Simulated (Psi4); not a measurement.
# TeF2 (SMILES F[Te]F): HF/def2-QZVPP (density fitting, core potential, sweep point 6)

What is the vertical electron affinity of TeF2 at HF/def2-QZVPP (density fitting, core potential, sweep point 6)? 

The calculation is run with Psi4 1.11.

### 1 The structure to begin with

The species is TeF2 (3 atoms), meant as a singlet with charge 0. As SMILES, `F[Te]F`. The shape comes from GFN2-xTB, which is rough for such elements, and wasn't checked as a minimum.

Bond lengths: Te1–F2 1.957 Å, Te1–F3 1.957 Å. Angles: F2–Te1–F3 90.3°.

### 2 A single-point energy at HF/def2-QZVPP (density fitting, core potential, sweep point 6)

Input file job.dat:

```
memory 1600 mb

molecule system {
  Te     0.004940    -0.008070    -0.919920
  F      1.385420    -0.017500     0.467790
  F     -1.390360     0.025580     0.452120
  symmetry c1
}

set {
  reference rhf
  puream true
  scf_type df
}

energy('hf/def2-QZVPP')
```

The run is started by

```console
psi4 -n 1 job.dat job.out
```

job.out:

```text
[...]
    !!!  WARNING: ECP capability is in beta. Please check occupations closely.  !!!
[...]
  Running in c1 symmetry.
[...]
  Nuclear repulsion =  132.235719285483270
[...]
  Multiplicity = 1
[...]
  Nalpha       = 21
  Nbeta        = 21
[...]
    Number of basis functions: 196
[...]
   @DF-RHF iter   1:  -465.81109614699119   -2.89135e+00   3.24481e-03 DIIS/ADIIS
[...]
   @DF-RHF iter   9:  -465.96210151907718   -4.23713e-08   2.11365e-07 DIIS
[...]
    Orbital Energies [Eh]
    ---------------------
    Doubly Occupied:
       1A    -26.284268     2A    -26.284207     3A     -7.221607
       4A     -5.194316     5A     -5.190821     6A     -5.177011
       7A     -2.060263     8A     -2.055082     9A     -2.038700
      10A     -2.034964    11A     -2.032431    12A     -1.559186
      13A     -1.542107    14A     -0.849275    15A     -0.662332
      16A     -0.659088    17A     -0.658713    18A     -0.640544
      19A     -0.618190    20A     -0.567318    21A     -0.358171
[...]
  @DF-RHF Final Energy:  -465.96210151907718
   => Energetics <=
    Nuclear Repulsion Energy =            132.2357192854832704
    One-Electron Energy =               -1009.0184004550631016
    Two-Electron Energy =                 410.8205796505026797
    Total Energy =                       -465.9621015190771800
[...]
 Multipole Moments:
 ------------------------------------------------------------------------------------
     Multipole            Electronic (a.u.)      Nuclear  (a.u.)        Total (a.u.)
 ------------------------------------------------------------------------------------
 L = 1.  Multiply by 2.5417464519 to convert [e a0] to [Debye]
 Dipole X            :         -0.1300014            0.1219708           -0.0080306
 Dipole Y            :        -23.6805351           22.1530926           -1.5274425
 Dipole Z            :         -0.0000017           -0.0000000           -0.0000017
 Magnitude           :                                                    1.5274636
[...]
```

Run time: 4.5 s. Hardware: 1 thread of Intel Xeon Platinum 8488C (Sapphire Rapids), shared host; peak memory 0.36 GiB.

### 3 The doublet anion at the same level

Input file input.in:

```
memory 1600 MB

molecule molecule1 {
  -1 2
  Te     0.004940    -0.008070    -0.919920
  F      1.385420    -0.017500     0.467790
  F     -1.390360     0.025580     0.452120
  units angstrom
  symmetry c1
}

set {
  reference uhf
  puream true
  scf_type df
  maxiter 150
}

energy_value, wavefunction = energy("scf/def2-QZVPP", return_wfn=True)
```

The run is started by

```console
psi4 -n 1 input.in input.out
```

input.out:

```text
[...]
    !!!  WARNING: ECP capability is in beta. Please check occupations closely.  !!!
[...]
  Running in c1 symmetry.
[...]
  Nuclear repulsion =  132.235719285483270
[...]
  Multiplicity = 2
[...]
  Nalpha       = 22
  Nbeta        = 21
[...]
    Number of basis functions: 196
[...]
   @DF-UHF iter   1:  -465.68968281070858   -2.76994e+00   4.13887e-03 ADIIS/DIIS
[...]
   @DF-UHF iter   9:  -465.99165510636089   -3.52650e-07   9.08262e-07 DIIS
[...]
   @S^2 Observed:                7.620276618E-01
[...]
    Orbital Energies [Eh]
    ---------------------
    Alpha Occupied:
       1A    -26.039954     2A    -26.039833     3A     -6.942488
       4A     -4.913733     5A     -4.913401     6A     -4.899485
       7A     -1.781359     8A     -1.773148     9A     -1.761244
      10A     -1.757852    11A     -1.756508    12A     -1.332122
      13A     -1.315893    14A     -0.617920    15A     -0.460748
      16A     -0.429737    17A     -0.425889    18A     -0.408165
      19A     -0.385202    20A     -0.364335    21A     -0.113333
      22A     -0.058211
    Alpha Virtual:
      23A      0.240642    24A      0.324971    25A      0.346323
[...]
  @DF-UHF Final Energy:  -465.99165510636089
   => Energetics <=
    Nuclear Repulsion Energy =            132.2357192854832704
    One-Electron Energy =               -1019.7784167894574239
    Two-Electron Energy =                 421.5510423976132870
    Total Energy =                       -465.9916551063608949
  UHF NO Occupations:
  HONO-2 :   20  A 1.9993564
  HONO-1 :   21  A 1.9957406
[...]
 Multipole Moments:
 ------------------------------------------------------------------------------------
     Multipole            Electronic (a.u.)      Nuclear  (a.u.)        Total (a.u.)
 ------------------------------------------------------------------------------------
 L = 1.  Multiply by 2.5417464519 to convert [e a0] to [Debye]
 Dipole X            :         -0.1264324            0.1219708           -0.0044616
 Dipole Y            :        -23.0200576           22.1530926           -0.8669650
 Dipole Z            :         -0.0000001           -0.0000000           -0.0000001
 Magnitude           :                                                    0.8669765
[...]
```

Wall time 5.1 s (1 thread of Intel Xeon Platinum 8488C (Sapphire Rapids), shared host); peak memory 0.36 GiB.

### 4 Summary of results

Level: HF/def2-QZVPP (density fitting, core potential, sweep point 6).

```
                                         quantity          value
                       singlet TeF2: total energy  -465.96210 Eh
                      singlet TeF2: dipole moment         3.88 D
                        singlet TeF2: HOMO energy       -9.75 eV
                        singlet TeF2: LUMO energy       -0.11 eV
                      singlet TeF2: HOMO–LUMO gap        9.64 eV
                      doublet anion: total energy  -465.99166 Eh
doublet anion: HOMO energy (highest over α and β)       -1.58 eV
 doublet anion: LUMO energy (lowest over α and β)        6.55 eV
                              doublet anion: ⟨S²⟩          0.762
vertical electron affinity (to the doublet anion)       0.804 eV
```

What this shows: At fixed nuclei the extra electron is bound by 0.80 eV (77.6 kJ/mol). 
